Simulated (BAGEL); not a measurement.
# GeH2 (SMILES [GeH2]) at RI-MP2/def2-TZVPPD (density fitting with qzvpp-jkfit)

What is the energy change on altering one bond length of GeH2 at RI-MP2/def2-TZVPPD (density fitting with qzvpp-jkfit)? 

Program for the calculation: BAGEL 1.2.2.

4 further runs of the same task are left out: 1 that didn't finish, 3 set aside as unsound or not needed. Runs told in other sessions of the task aren't counted.

## 1. The system as given

GeH2: 3 atoms, total charge 0, spin state singlet. SMILES: `[GeH2]`. The shape is that of a PBE0-D4/def2-TZVP optimisation.

Bond lengths: Ge1–H2 1.595 Å, Ge1–H3 1.594 Å. Angles: H2–Ge1–H3 90.6°.

## 2. The energy at RI-MP2/def2-TZVPPD (density fitting with qzvpp-jkfit)

Contents of mp2.json:

```json
{ "bagel": [

{
  "title": "molecule",
  "basis": "def2-tzvppd.json",
  "df_basis": "qzvpp-jkfit",
  "angstrom": true,
  "geometry": [
    { "atom": "Ge", "xyz": [   -0.570100,    0.405100,   -0.263700 ] },
    { "atom": "H", "xyz": [    0.783000,    0.743600,    0.509000 ] },
    { "atom": "H", "xyz": [   -0.212900,   -1.148700,   -0.245300 ] }
  ]
},
{
  "title": "hf"
},
{
  "title": "mp2",
  "ncore": 9
}

]}
```

The basis set def2-TZVPPD is read from a file made from the Basis Set Exchange's data (not shown).

Started as:

```bash
$ BAGEL_NUM_THREADS=1 BAGEL mp2.json > mp2.out
```

The log of the run:

```text
* using 1 threads per process

  ===============================================================
  ===============================================================

  *** Geometry ***

  { "atom" : "Ge", "xyz" : [     -1.077333,      0.765528,     -0.498321 ] },
  { "atom" : "H", "xyz" : [      1.479656,      1.405200,      0.961871 ] },
  { "atom" : "H", "xyz" : [     -0.402323,     -2.170728,     -0.463550 ] },

  Number of auxiliary basis functions:      302

  Since a DF basis is specified, we compute 2- and 3-index integrals:
    o Being stored without compression. Storage requirement is 0.019 GB

  Number of basis functions:       88
  Number of electrons      :       34

    * METHOD: MOLECULE                             0.09

  *** RHF ***

  === Nuclear Repulsion ===
    21.4737020281

      * DIIS with orbital gradients will be used.

  === RHF iteration (def2-tzvppd.json) ===
      0      -2076.45432524          0.00650239           0.02
      1      -2076.47452679          0.00186792           0.03
      2      -2076.47650203          0.00072637           0.03
      3      -2076.47674729          0.00022792           0.03
      4      -2076.47677999          0.00005715           0.03
      5      -2076.47678329          0.00000609           0.02
      6      -2076.47678333          0.00000115           0.03
      7      -2076.47678333          0.00000015           0.03
      8      -2076.47678333          0.00000004           0.03
      9      -2076.47678333          0.00000001           0.03
    * SCF iteration converged.

    * Permanent dipole moment:
           (    0.012375,    -0.008694,     0.005735) a.u.

    * METHOD: HF                                   0.42

  *** RHF ***

  === Nuclear Repulsion ===
    21.4737020281

      * DIIS with orbital gradients will be used.

  === RHF iteration (def2-tzvppd.json) ===
      0      -2076.47678333          0.00000000           0.03
    * SCF iteration converged.

    * Permanent dipole moment:
           (    0.012375,    -0.008694,     0.005735) a.u.

  === DF-MP2 calculation ===

    * freezing 9 orbitals
    * 3-index integral transformation done
    * assembly done

      MP2 correlation energy:   -0.2400074634      0.01

      MP2 total energy:       -2076.7167907948

    * METHOD: MP2                                  0.08

  ===============================================================
```

It took 0.73 s on 1 thread of Arm Neoverse V2, shared host.

## 3. The distorted shape at the same level

Contents of calc.json:

```json
{ "bagel": [

{
  "title": "molecule",
  "basis": "def2-tzvppd.json",
  "df_basis": "qzvpp-jkfit",
  "angstrom": true,
  "geometry": [
    { "atom": "Ge", "xyz": [      -0.623680,       0.638169,      -0.266460 ] },
    { "atom": "H", "xyz": [       0.729420,       0.976669,       0.506240 ] },
    { "atom": "H", "xyz": [      -0.212900,      -1.148700,      -0.245300 ] }
  ]
},

{
  "title": "hf"
},

{
  "title": "mp2",
  "ncore": 9
}

]}
```

The basis set def2-TZVPPD is read from a file made from the Basis Set Exchange's data (not shown).

Started as:

```bash
$ BAGEL_NUM_THREADS=1 BAGEL calc.json > calc.out
```

The log of the run:

```text
* using 1 threads per process

  ===============================================================
  ===============================================================

  *** Geometry ***

  { "atom" : "Ge", "xyz" : [     -1.178584,      1.205965,     -0.503536 ] },
  { "atom" : "H", "xyz" : [      1.378404,      1.845637,      0.956655 ] },
  { "atom" : "H", "xyz" : [     -0.402323,     -2.170728,     -0.463550 ] },

  Number of auxiliary basis functions:      302

  Since a DF basis is specified, we compute 2- and 3-index integrals:
    o Being stored without compression. Storage requirement is 0.019 GB

  Number of basis functions:       88
  Number of electrons      :       34

    * METHOD: MOLECULE                             0.09

  *** RHF ***

  === Nuclear Repulsion ===
    20.0716311964

      * DIIS with orbital gradients will be used.

  === RHF iteration (def2-tzvppd.json) ===
      0      -2076.43997613          0.00647092           0.02
      1      -2076.46225165          0.00188079           0.03
      2      -2076.46428718          0.00079057           0.02
      3      -2076.46461378          0.00025760           0.03
      4      -2076.46465871          0.00006082           0.03
      5      -2076.46466299          0.00000932           0.02
      6      -2076.46466308          0.00000232           0.02
      7      -2076.46466309          0.00000055           0.03
      8      -2076.46466309          0.00000017           0.03
      9      -2076.46466309          0.00000003           0.03
     10      -2076.46466309          0.00000001           0.03
    * SCF iteration converged.

    * Permanent dipole moment:
           (    0.067519,    -0.315198,     0.001050) a.u.

    * METHOD: HF                                   0.44

  *** RHF ***

  === Nuclear Repulsion ===
    20.0716311964

      * DIIS with orbital gradients will be used.

  === RHF iteration (def2-tzvppd.json) ===
      0      -2076.46466309          0.00000000           0.03
    * SCF iteration converged.

    * Permanent dipole moment:
           (    0.067519,    -0.315198,     0.001050) a.u.

  === DF-MP2 calculation ===

    * freezing 9 orbitals
    * 3-index integral transformation done
    * assembly done

      MP2 correlation energy:   -0.2391897235      0.02

      MP2 total energy:       -2076.7038528091

    * METHOD: MP2                                  0.07

  ===============================================================
```

Wall time 0.75 s (1 thread of Arm Neoverse V2, shared host).

## 4. What came out

Level: RI-MP2/def2-TZVPPD (density fitting with qzvpp-jkfit), 9 core orbitals frozen.

| quantity | value |
| --- | --- |
| first shape: total energy | -2076.71679 Eh |
| first shape: correlation energy (9 core orbitals frozen) | -240.0 mEh |
| distorted shape: total energy | -2076.70385 Eh |
| distorted shape: correlation energy (9 core orbitals frozen) | -239.2 mEh |
| energy change with the Ge1–H3 bond stretched from 1.594 to 1.834 Å | 0.352 eV |

In words: With the Ge1–H3 bond stretched from 1.594 to 1.834 Å the energy rises by 0.35 eV (8.1 kcal/mol). The first shape isn't relaxed at this level, so the change isn't measured from a minimum.
